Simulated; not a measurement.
# CsZn: one candidate structure

Where does CsZn go from the start given, zinc blende type (F-43m, No. 216)?

Program: an electronic-structure code. Level of theory: DFT PBE, scalar-relativistic, plane waves, PAW. These are calculated values, not measurements.

### 1 The starting structure

Symmetry: F-43m, No. 216, cubic system. Conventional cell: a = 6.431 Å, b = 6.431 Å, c = 6.431 Å, α = 90.00°, β = 90.00°, γ = 90.00°. Cs (site symmetry -43m) has 4 Zn at 2.78 Å as nearest neighbours. Zn (site symmetry -43m) has 4 Cs at 2.78 Å as nearest neighbours.

As a file:

```cif
data_structure
_symmetry_space_group_name_H-M 'P 1'
_symmetry_Int_Tables_number 1
_cell_length_a 4.5475
_cell_length_b 4.5475
_cell_length_c 4.5475
_cell_angle_alpha 60.000
_cell_angle_beta 60.000
_cell_angle_gamma 60.000
_cell_volume 66.50
loop_
_atom_site_label
_atom_site_type_symbol
_atom_site_fract_x
_atom_site_fract_y
_atom_site_fract_z
_atom_site_occupancy
Cs1 Cs 0.00000 0.00000 0.00000 1
Zn1 Zn 0.75000 0.75000 0.75000 1
```

This is candidate A: zinc blende type (F-43m, No. 216).

### 2 Quick check of gap, pressure and forces (candidate A)

input.yaml

```yaml
crystal:
  lattice:
    - [0.0, 3.2155508388, 3.2155508388]
    - [3.2155508388, 0.0, 3.2155508388]
    - [3.2155508388, 3.2155508388, 0.0]
  atoms:
    - { symbol: Cs, position: [0.0, 0.0, 0.0] }
    - { symbol: Zn, position: [0.75, 0.75, 0.75] }
basis:
  ecutwfc: 420
kpoints:
  mp_grid: { grid: [6, 6, 6] }
hamiltonian:
  xc: pbe
scf:
  occupations: { method: gaussian, width: 0.1 }
  lower_state_search: "off"
output:
  forces: true
  stress: true
  eigenvalues: true
```

On the command line:

```sh
dft run input.yaml --threads 1 --pin off --max-ram 2560MiB --backend cpu --events-out ev --progress --plain --runs-dir out
```

Log, cut to the lines that bear on the results:

```text
[...]
SCF converged after 7 iterations
Free energy (F): -8986.823885 eV
[...]
E sigma→0 (E₀):  -8986.820708 eV
Entropy (-TS):   -0.006355 eV (-3.177 meV/atom)
Fermi energy:    7.664997 eV
[...]
--- Forces (eV/Å), atoms counted from 1 ---
  atom   1  Cs     0.00000000    -0.00000000    -0.00000000
  atom   2  Zn    -0.00000000     0.00000000     0.00000000
[...]
--- Stress (GPa, compression-positive) ---
       15.405412       0.000000      -0.000000
        0.000000      15.405412       0.000000
       -0.000000       0.000000      15.405412
  P = ⅓ Tr σ = 15.4054 GPa (154.054 kbar)
--- Band table (eV; the first three rows and the last of 16) ---
  k-point 0: bands = ["-15.4856", "-2.5423", "-2.5423", "-2.5423", "-0.4267", "-0.4267", "0.0989", "0.0989", "0.0989", "3.0681", "8.4231", "8.4231", "8.4231", "11.3631", "12.2853"]
[...]
```

Wall time 2.5 s (1 thread of Arm Neoverse V1, shared host); peak memory 0.32 GiB.

From the probe: pressure 15.4 GPa, largest force 0.00 eV/Å, gap on this mesh none (metal). Stress or forces are large, so a loose relaxation on a coarse mesh comes first.

### 3 Rough relaxation on the coarse mesh (candidate A)

input.yaml, as its differences from that of step 2:

```diff
@@ -21 +21,6 @@
   eigenvalues: true
+relax:
+  adjacent_minimum: "off"
+  f_tol: 0.04
+  max_steps: 70
+  cell: { stress_tol: 0.4 }
```

On the command line:

```sh
dft run input.yaml --threads 1 --pin off --max-ram 2560MiB --backend cpu --events-out ev --progress --plain --runs-dir out
```

Log:

```text
Warning: RAYON_NUM_THREADS=1 ignored (pool sized by the plan → 1); use --threads N
Engine: dft, aarch64-unknown-linux-gnu
Pseudopotentials: kind: paw
Pseudopotential: Cs, paw, valence charge 9, recommended cutoff 420 eV (normal), Cs.paw
Pseudopotential: Zn, paw, valence charge 12, recommended cutoff 420 eV (normal), Zn.paw
Functional definition: PBE
  parameter kappa = 0.804
  parameter beta = 0.06672455060314922
  exchange = pbe_x(kappa = kappa, mu = beta*pi^2/3)
  correlation = pbe_c(beta = beta)
Crystal: 2 atoms, lattice volume = 66.496 Å³
Basis set: ecut = 420 eV, 1291 PW (Γ), exchange–correlation on 64×64×64 points (8 copies of the dense FFT grid, shifted against one another)
Bands: 15, of which v1, the nominal top of the filled ones, is band 11 counted from 1 (10 counted from 0)
Symmetry: 24 space group operations
Space group: F-43m (ITA 216), of the structure as read, at distance tolerance 4.1e-5 Å
k-points: 16 of 216 (time reversal used)
Non-local potential: Cs, projectors of the file, l = 0: 3, l = 1: 2, l = 2: 2, l = 3: 2
Non-local potential: Zn, projectors of the file, l = 0: 2, l = 1: 2, l = 2: 3, l = 3: 1
PAW form: soft (Blöchl's): semilocal exchange-correlation on the pseudo side does not see the compensation charge
PAW one-centre angular grid: Cs, 194 points (default); XC on 64 Gauss nodes
PAW one-centre angular grid: Zn, 590 points (default); XC on 64 Gauss nodes
Initial density: superposition of atomic densities (neutral atoms: chi_scale 0, normalization atom), corrected by the library's trained network
Initial wavefunctions: pseudopotential atomic-orbital guess
Functional: x = pbe(κ = 0.804, μ = 0.2195149727645171), c = pbe(β = 0.06672455060314922)
SCF iter   1: F=—  HF=-8986.839432 eV  |F-HF|=—  |Δ(HF+E_count)|=         —  Δρ=1.08e-2  dr2=5.61e-2  ethr=1.77e-3  ⟨swp⟩=5.4  Hψ=1427  notcnv=0
preconditioner: auto → LDOS  [insulator: Δε(μ)=0.145 eV  Ē_g=10.306 eV  σ=0.100 eV  W_gap=0.65  n_scr=14 (ndim 8)  ℏωp=19.8 eV  f_vac=0.025  D(μ)=1.30/eV (n_scr^D=8)  ε∞_Penn≈4.7  β→1.0]
SCF iter   2: F=—  HF=-8986.872615 eV  |F-HF|=—  |Δ(HF+E_count)|=   3.32e-2  Δρ=1.61e-2  dr2=9.77e-2  ethr=2.67e-4  ⟨swp⟩=2.0  Hψ=578  notcnv=0  defer=3  recentre
SCF iter   3: F=—  HF=-8986.825747 eV  |F-HF|=—  |Δ(HF+E_count)|=   4.69e-2  Δρ=3.66e-3  dr2=6.90e-3  ethr=2.67e-4  ⟨swp⟩=2.0  Hψ=537  notcnv=0  defer=1
SCF iter   4: F=—  HF=-8986.823779 eV  |F-HF|=—  |Δ(HF+E_count)|=   1.97e-3  Δρ=4.30e-4  dr2=2.01e-4  ethr=3.29e-5  ⟨swp⟩=2.0  Hψ=376  notcnv=0  defer=1
SCF iter   5: F=—  HF=-8986.823877 eV  |F-HF|=—  |Δ(HF+E_count)|=   9.80e-5  Δρ=8.14e-5  dr2=4.86e-6  ethr=9.58e-7  ⟨swp⟩=2.8  Hψ=403  notcnv=0  defer=1
SCF iter   6: F=—  HF=-8986.823884 eV  |F-HF|=—  |Δ(HF+E_count)|=   7.93e-6  Δρ=2.15e-5  dr2=5.80e-7  ethr=2.31e-8  ⟨swp⟩=2.1  Hψ=371  notcnv=0  defer=1
SCF iter   7: F=-8986.823885 eV  HF=-8986.823885 eV  |F-HF|=1.86e-8  |Δ(HF+E_count)|=   6.01e-7  Δρ=4.42e-6  dr2=1.51e-8  ethr=4.76e-10  ⟨swp⟩=7.1  Hψ=1226  notcnv=0
SCF 1 converged in 7 iterations: F = -8986.823885 eV  dr2 = 1.51e-8
relax step   1: F+E_penalty+E_count = -8986.82388508 eV  Δ(F+E_penalty+E_count) = +0.000e0 eV  max|allowed force component| = 2.591e-16 eV/Å  Δτ_max = 0.0000 Å  P = +15.405 GPa  Ω = 66.496 Å³  (7 SCF iters, dr2 threshold 1.00e-7 eV, accepted)
Crystal: 2 atoms, lattice volume = 76.490 Å³
Basis set: ecut = 420 eV, 1459 PW (Γ), exchange–correlation on 64×64×64 points (8 copies of the dense FFT grid, shifted against one another)
Initial density: handed on by an earlier stage of this run
Initial wavefunctions: those handed on with the density
iter 1 solved again at ethr=1.49e-4 eV; its pass at ethr=3.10e-3 eV (dr2=3.13e-2 eV) is discarded
SCF iter   1: F=—  HF=-8987.594395 eV  |F-HF|=—  |Δ(HF+E_count)|=         —  Δρ=7.23e-3  dr2=3.16e-2  ethr=1.49e-4  ⟨swp⟩=1.0  Hψ=1904  notcnv=0
preconditioner: auto → LDOS  [metal: Δε(μ)=0.034 eV  Ē_g=10.377 eV  σ=0.100 eV  W_gap=0.19  n_scr=14 (ndim 8)  ℏωp=18.5 eV  f_vac=0.033  D(μ)=1.73/eV (n_scr^D=14)  β→1.0]
SCF iter   2: F=—  HF=-8987.611920 eV  |F-HF|=—  |Δ(HF+E_count)|=   1.75e-2  Δρ=1.19e-2  dr2=6.43e-2  ethr=1.49e-4  ⟨swp⟩=3.1  Hψ=574  notcnv=0  recentre
SCF iter   3: F=—  HF=-8987.584335 eV  |F-HF|=—  |Δ(HF+E_count)|=   2.76e-2  Δρ=2.33e-3  dr2=3.27e-3  ethr=1.49e-4  ⟨swp⟩=3.0  Hψ=656  notcnv=0  defer=2
SCF iter   4: F=—  HF=-8987.583278 eV  |F-HF|=—  |Δ(HF+E_count)|=   1.06e-3  Δρ=3.97e-4  dr2=1.53e-4  ethr=1.56e-5  ⟨swp⟩=2.7  Hψ=438  notcnv=0  defer=2
SCF iter   5: F=—  HF=-8987.583290 eV  |F-HF|=—  |Δ(HF+E_count)|=   1.27e-5  Δρ=7.84e-5  dr2=6.36e-6  ethr=7.29e-7  ⟨swp⟩=2.4  Hψ=401  notcnv=0  defer=2
SCF iter   6: F=—  HF=-8987.583293 eV  |F-HF|=—  |Δ(HF+E_count)|=   2.92e-6  Δρ=2.15e-5  dr2=5.52e-7  ethr=3.03e-8  ⟨swp⟩=2.7  Hψ=416  notcnv=0  defer=2
SCF iter   7: F=-8987.583294 eV  HF=-8987.583293 eV  |F-HF|=4.01e-8  |Δ(HF+E_count)|=   1.55e-7  Δρ=8.32e-6  dr2=6.60e-8  ethr=9.52e-10  ⟨swp⟩=7.4  Hψ=1417  notcnv=0
SCF 2 converged in 7 iterations: F = -8987.583294 eV  dr2 = 6.60e-8
relax step   2: F+E_penalty+E_count = -8987.58329350 eV  Δ(F+E_penalty+E_count) = -7.594e-1 eV  max|allowed force component| = 1.457e-16 eV/Å  Δτ_max = 0.0000 Å  P = +9.512 GPa  Ω = 76.490 Å³  energy of the carried Pulay correction = -1.087e-3 eV  (7 SCF iters, dr2 threshold 2.00e-7 eV, accepted)
Crystal: 2 atoms, lattice volume = 87.671 Å³
Basis set: ecut = 420 eV, 1687 PW (Γ), exchange–correlation on 64×64×64 points (8 copies of the dense FFT grid, shifted against one another)
iter 1 solved again at ethr=9.92e-5 eV; its pass at ethr=3.10e-3 eV (dr2=2.08e-2 eV) is discarded
SCF iter   1: F=—  HF=-8988.106683 eV  |F-HF|=—  |Δ(HF+E_count)|=         —  Δρ=5.75e-3  dr2=2.28e-2  ethr=9.92e-5  ⟨swp⟩=1.4  Hψ=1917  notcnv=0
preconditioner: auto → LDOS  [metal: Δε(μ)=0.051 eV  Ē_g=10.112 eV  σ=0.100 eV  W_gap=0.27  n_scr=14 (ndim 8)  ℏωp=17.3 eV  f_vac=0.058  D(μ)=2.47/eV (n_scr^D=14)  β→1.0]
SCF iter   2: F=—  HF=-8988.116992 eV  |F-HF|=—  |Δ(HF+E_count)|=   1.03e-2  Δρ=8.78e-3  dr2=4.10e-2  ethr=9.92e-5  ⟨swp⟩=3.3  Hψ=541  notcnv=0  recentre
SCF iter   3: F=—  HF=-8988.099795 eV  |F-HF|=—  |Δ(HF+E_count)|=   1.72e-2  Δρ=2.01e-3  dr2=2.68e-3  ethr=9.92e-5  ⟨swp⟩=3.0  Hψ=645  notcnv=0  defer=1
SCF iter   4: F=—  HF=-8988.099085 eV  |F-HF|=—  |Δ(HF+E_count)|=   7.09e-4  Δρ=3.10e-4  dr2=1.69e-4  ethr=1.27e-5  ⟨swp⟩=2.6  Hψ=426  notcnv=0  defer=1
SCF iter   5: F=—  HF=-8988.099158 eV  |F-HF|=—  |Δ(HF+E_count)|=   7.31e-5  Δρ=1.00e-4  dr2=1.38e-5  ethr=8.03e-7  ⟨swp⟩=2.3  Hψ=403  notcnv=0  defer=1
SCF iter   6: F=—  HF=-8988.099170 eV  |F-HF|=—  |Δ(HF+E_count)|=   1.13e-5  Δρ=2.36e-5  dr2=8.89e-7  ethr=6.57e-8  ⟨swp⟩=2.2  Hψ=305  notcnv=0  defer=1
SCF iter   7: F=-8988.099171 eV  HF=-8988.099170 eV  |F-HF|=1.45e-7  |Δ(HF+E_count)|=   8.85e-7  Δρ=8.85e-6  dr2=8.18e-8  ethr=9.52e-10  ⟨swp⟩=8.0  Hψ=1403  notcnv=0
SCF 3 converged in 7 iterations: F = -8988.099171 eV  dr2 = 8.18e-8
relax step   3: F+E_penalty+E_count = -8988.09917061 eV  Δ(F+E_penalty+E_count) = -5.159e-1 eV  max|allowed force component| = 9.021e-17 eV/Å  Δτ_max = 0.0000 Å  P = +5.626 GPa  Ω = 87.671 Å³  energy of the carried Pulay correction = -2.137e-3 eV  (7 SCF iters, dr2 threshold 2.00e-7 eV, accepted)
[... 12 lines left out ...]
relax step   4: F+E_penalty+E_count = -8988.41326279 eV  Δ(F+E_penalty+E_count) = -3.141e-1 eV  max|allowed force component| = 5.493e-17 eV/Å  Δτ_max = 0.0000 Å  P = +2.752 GPa  Ω = 99.892 Å³  energy of the carried Pulay correction = -3.127e-3 eV  (7 SCF iters, dr2 threshold 2.00e-7 eV, accepted)
[... 13 lines left out ...]
relax step   5: F+E_penalty+E_count = -8988.52347601 eV  Δ(F+E_penalty+E_count) = -1.102e-1 eV  max|allowed force component| = 4.431e-17 eV/Å  Δτ_max = 0.0000 Å  P = -0.091 GPa  Ω = 113.199 Å³  energy of the carried Pulay correction = -4.056e-3 eV  (8 SCF iters, dr2 threshold 2.00e-7 eV, accepted)
[... 15 lines left out ...]
relax step   6: F+E_penalty+E_count = -8988.66735054 eV  Δ(F+E_penalty+E_count) = -1.439e-1 eV  max|allowed force component| = 3.722e-17 eV/Å  Δτ_max = 0.0000 Å  P = +1.955 GPa  Ω = 113.199 Å³  stress off target by 1.96e0 GPa  SCF on the basis re-selected at this cell (its energy is not comparable with the rows above)  (10 SCF iters)
[... 14 lines left out ...]
relax step   7: F+E_penalty+E_count = -8988.77008187 eV  Δ(F+E_penalty+E_count) = -1.027e-1 eV  max|allowed force component| = 6.939e-18 eV/Å  Δτ_max = 0.0000 Å  P = +1.208 GPa  Ω = 123.852 Å³  energy of the carried Pulay correction = -7.952e-4 eV  (8 SCF iters, dr2 threshold 2.00e-7 eV, accepted)
[... 12 lines left out ...]
relax step   8: F+E_penalty+E_count = -8988.84755844 eV  Δ(F+E_penalty+E_count) = -7.748e-2 eV  max|allowed force component| = 2.891e-18 eV/Å  Δτ_max = 0.0000 Å  P = +0.498 GPa  Ω = 139.164 Å³  energy of the carried Pulay correction = -2.507e-3 eV  (7 SCF iters, dr2 threshold 2.00e-7 eV, accepted)
[... 13 lines left out ...]
relax step   9: F+E_penalty+E_count = -8988.86823232 eV  Δ(F+E_penalty+E_count) = -2.067e-2 eV  max|allowed force component| = 5.493e-18 eV/Å  Δτ_max = 0.0000 Å  P = +0.047 GPa  Ω = 152.371 Å³  energy of the carried Pulay correction = -3.801e-3 eV  (8 SCF iters, dr2 threshold 2.00e-7 eV, accepted)
Basis set: ecut = 420 eV, 2975 PW (Γ), exchange–correlation on 90×90×90 points (8 copies of the dense FFT grid, shifted against one another)
iter 1 solved again at ethr=2.97e-6 eV; its pass at ethr=3.10e-3 eV (dr2=6.23e-4 eV) is discarded
SCF iter   1: F=—  HF=-8988.787643 eV  |F-HF|=—  |Δ(HF+E_count)|=         —  Δρ=1.28e-3  dr2=5.33e-4  ethr=2.97e-6  ⟨swp⟩=2.9  Hψ=2001  notcnv=0
preconditioner: auto → LDOS  [metal: Δε(μ)=0.025 eV  Ē_g=9.339 eV  σ=0.100 eV  W_gap=0.14  n_scr=14 (ndim 8)  ℏωp=13.1 eV  f_vac=0.158  D(μ)=6.15/eV (n_scr^D=58)  β→1.0]
SCF iter   2: F=—  HF=-8988.875605 eV  |F-HF|=—  |Δ(HF+E_count)|=   8.80e-2  Δρ=8.57e-4  dr2=9.20e-4  ethr=2.54e-6  ⟨swp⟩=2.6  Hψ=469  notcnv=0
SCF iter   3: F=—  HF=-8988.874324 eV  |F-HF|=—  |Δ(HF+E_count)|=   1.28e-3  Δρ=2.10e-4  dr2=9.83e-5  ethr=2.54e-6  ⟨swp⟩=2.0  Hψ=337  notcnv=0
SCF iter   4: F=—  HF=-8988.874794 eV  |F-HF|=—  |Δ(HF+E_count)|=   4.70e-4  Δρ=1.13e-4  dr2=2.44e-5  ethr=4.68e-7  ⟨swp⟩=2.8  Hψ=421  notcnv=0
SCF iter   5: F=—  HF=-8988.875200 eV  |F-HF|=—  |Δ(HF+E_count)|=   4.06e-4  Δρ=3.65e-5  dr2=6.06e-6  ethr=1.16e-7  ⟨swp⟩=2.1  Hψ=273  notcnv=0
SCF iter   6: F=—  HF=-8988.875225 eV  |F-HF|=—  |Δ(HF+E_count)|=   2.49e-5  Δρ=1.28e-5  dr2=1.03e-6  ethr=2.89e-8  ⟨swp⟩=2.0  Hψ=266  notcnv=0
SCF iter   7: F=—  HF=-8988.875245 eV  |F-HF|=—  |Δ(HF+E_count)|=   1.99e-5  Δρ=5.48e-6  dr2=1.89e-7  ethr=4.93e-9  ⟨swp⟩=2.0  Hψ=266  notcnv=0
SCF iter   8: F=—  HF=-8988.875245 eV  |F-HF|=—  |Δ(HF+E_count)|=   8.07e-8  Δρ=1.57e-6  dr2=1.44e-8  ethr=8.99e-10  ⟨swp⟩=2.0  Hψ=268  notcnv=0
SCF iter   9: F=-8988.875245 eV  HF=-8988.875245 eV  |F-HF|=3.93e-10  |Δ(HF+E_count)|=   9.45e-9  Δρ=2.59e-7  dr2=1.79e-10  ethr=6.10e-12  ⟨swp⟩=3.1  Hψ=1022  notcnv=0
SCF 10 converged in 9 iterations: F = -8988.875245 eV  dr2 = 1.79e-10
relax step  10: F+E_penalty+E_count = -8988.87524506 eV  Δ(F+E_penalty+E_count) = -7.013e-3 eV  max|allowed force component| = 6.361e-18 eV/Å  Δτ_max = 0.0000 Å  P = +0.143 GPa  Ω = 152.371 Å³  stress off target by 1.43e-1 GPa  SCF on the basis re-selected at this cell (its energy is not comparable with the rows above)  (9 SCF iters)
basis re-selected at this cell: Δ(F+E_penalty+E_count) = -7.013e-3 eV, ΔP = +0.096 GPa vs the last step (what re-selecting the basis moved, of the pressure what is left beyond the Pulay correction that the steps carried, after the strain that the cell walked since its last selection, with what the two solves' SCF thresholds leave and, on support functions, any second-order correction that the steps lacked; it is no measure of the basis error at this ecutwfc). The dense FFT grid was sized anew with the basis: this SCF ran on 45×45×45 points, the steps before it on 40×40×40, so part of this shift can come from that change (see relax.cell in the input reference). This SCF's stress stands 1.43e-1 GPa from its target on what of the cell is left free (relax.cell.stress_tol is 4.00e-1 GPa) and its largest allowed force component is 6.36e-18 eV/Å (relax.f_tol is 4.00e-2 eV/Å): within both
SCF converged after 9 iterations
Free energy (F): -8988.875245 eV
Harris-Foulkes:  -8988.875245 eV  (|F-HF|=3.93e-10)
Internal energy: -8988.844424 eV  (E = F + TS)
E sigma→0 (E₀):  -8988.859835 eV
Entropy (-TS):   -0.030821 eV (-15.410 meV/atom)
Fermi energy:    2.160168 eV
--- Per-component energies (eV) ---
  E_band       = -146.356199
  E_kinetic    = 270.871270
  E_local      = -2884.001175  (includes V_loc(G=0)·N_el)
  E_nonlocal   = 641.790679
  E_hartree    = 1206.455777
  E_xc         = -308.849294
  E_vxc        = -174.446769  (∫ρ·V_xc dr)
  E_paw        = -6892.005838  (= ΣΔE_a)
  E_vpaw       = -413.481618  (= ΣTr[D̂ρ^β])
  E_aug_tail   = -0.000350  (compensation charges beyond the density's cutoff)
  E_ewald      = -1023.105494
  E_smearing   = -0.030821  (= −TS)
  E_closure    = -0.000000  (closes the sum)
  Σ components = -8988.875245   (vs F -8988.875245, Δ=0.00e0)
--- Forces (eV/Å), atoms counted from 1 ---
  atom   1  Cs     0.00000000     0.00000000     0.00000000
  atom   2  Zn    -0.00000000     0.00000000     0.00000000
  max |Σ_I F_I| component: 2.89e-17 eV/Å
--- Stress (GPa, compression-positive) ---
        0.142730       0.000000       0.000000
        0.000000       0.142730      -0.000000
        0.000000      -0.000000       0.142730
  P = ⅓ Tr σ = 0.1427 GPa (1.427 kbar)
--- Band table (eV; the first three rows and the last of 16) ---
  k-point 0: bands = ["-21.2651", "-8.0913", "-8.0913", "-8.0913", "-5.4170", "-5.4170", "-5.4045", "-5.4045", "-5.4045", "-1.9823", "3.0926", "3.0926", "3.0926", "3.7977", "5.5038"]
  k-point 1: bands = ["-21.2646", "-8.1099", "-8.0934", "-8.0934", "-5.4172", "-5.4172", "-5.4089", "-5.4053", "-5.4053", "-1.8710", "2.5335", "3.1527", "3.1527", "4.6104", "5.3185"]
  k-point 2: bands = ["-21.2636", "-8.1463", "-8.0974", "-8.0974", "-5.4174", "-5.4171", "-5.4171", "-5.4072", "-5.4072", "-1.6421", "2.1233", "3.2346", "3.2346", "5.1468", "5.3604"]
  k-point 15: bands = ["-21.2625", "-8.1561", "-8.1228", "-8.1126", "-5.4212", "-5.4190", "-5.4156", "-5.4150", "-5.4098", "-1.3699", "2.1488", "2.9535", "3.3465", "4.0302", "5.5048"]
--- Relaxed structure (8 steps of the walk, 8 accepted, 2 SCFs on fresh bases) ---
  F+E_penalty+E_count = -8988.87524506 eV   max|allowed force component| = 6.361e-18 eV/Å   (the final SCF, on the basis selected at the relaxed cell)
  cell:  # Å, volume = 152.3709 Å³
    - [9.426438260856846e-34, 4.239266557707648, 4.239266557707648]
    - [4.239266557707648, 1.1209818472370298e-32, 4.239266557707648]
    - [4.239266557707648, 4.239266557707648, -7.643058049343457e-35]
  atoms:
    - { symbol: Cs, position: [-4.10774706960786e-33, -4.9911872048699605e-36, 3.395255096112694e-33] }
    - { symbol: Zn, position: [0.7500000000000001, 0.7500000000000001, 0.7500000000000001] }
```

Wall time 39 s (1 thread of Arm Neoverse V1, shared host); peak memory 0.4 GiB.

Step by step:

| step | E - E(step 1) (eV/cell) | largest force component (eV/Å) | pressure (GPa) | volume (Å³) |
| --- | --- | --- | --- | --- |
| 1 | 0.0000 | 0.0000 | 15.41 | 66.50 |
| 2 | -0.7594 | 0.0000 | 9.51 | 76.49 |
| 3 | -1.2753 | 0.0000 | 5.63 | 87.67 |
| 4 | -1.5894 | 0.0000 | 2.75 | 99.89 |
| 5 | -1.6996 | 0.0000 | -0.09 | 113.20 |
| 6 | -1.8435 | 0.0000 | 1.96 | 113.20 |
| 7 | -1.9462 | 0.0000 | 1.21 | 123.85 |
| 8 | -2.0237 | 0.0000 | 0.50 | 139.16 |
| 9 | -2.0443 | 0.0000 | 0.05 | 152.37 |
| 10 | -2.0514 | 0.0000 | 0.14 | 152.37 |

Step 1 is the start. Steps 6, 10 each repeat the geometry before them on a plane-wave basis chosen anew, so the energy can jump there without any move.

Lengths and angles in the start's conventional setting:

|  | before | after | change |
| --- | --- | --- | --- |
| a (Å) | 6.431 | 8.479 | +31.8 % |
| b (Å) | 6.431 | 8.479 | +31.8 % |
| c (Å) | 6.431 | 8.479 | +31.8 % |
| volume (Å³/atom) | 33.25 | 76.19 | +129.1 % |
| shortest distance (Å) | 2.785 | 3.671 | +31.8 % |
| space group (0.01 Å) | F-43m | F-43m | same |

Forces and stress were held to the start's 24 operations: a distortion of lower symmetry was not tested.

(Continued in part 2 of 2.)
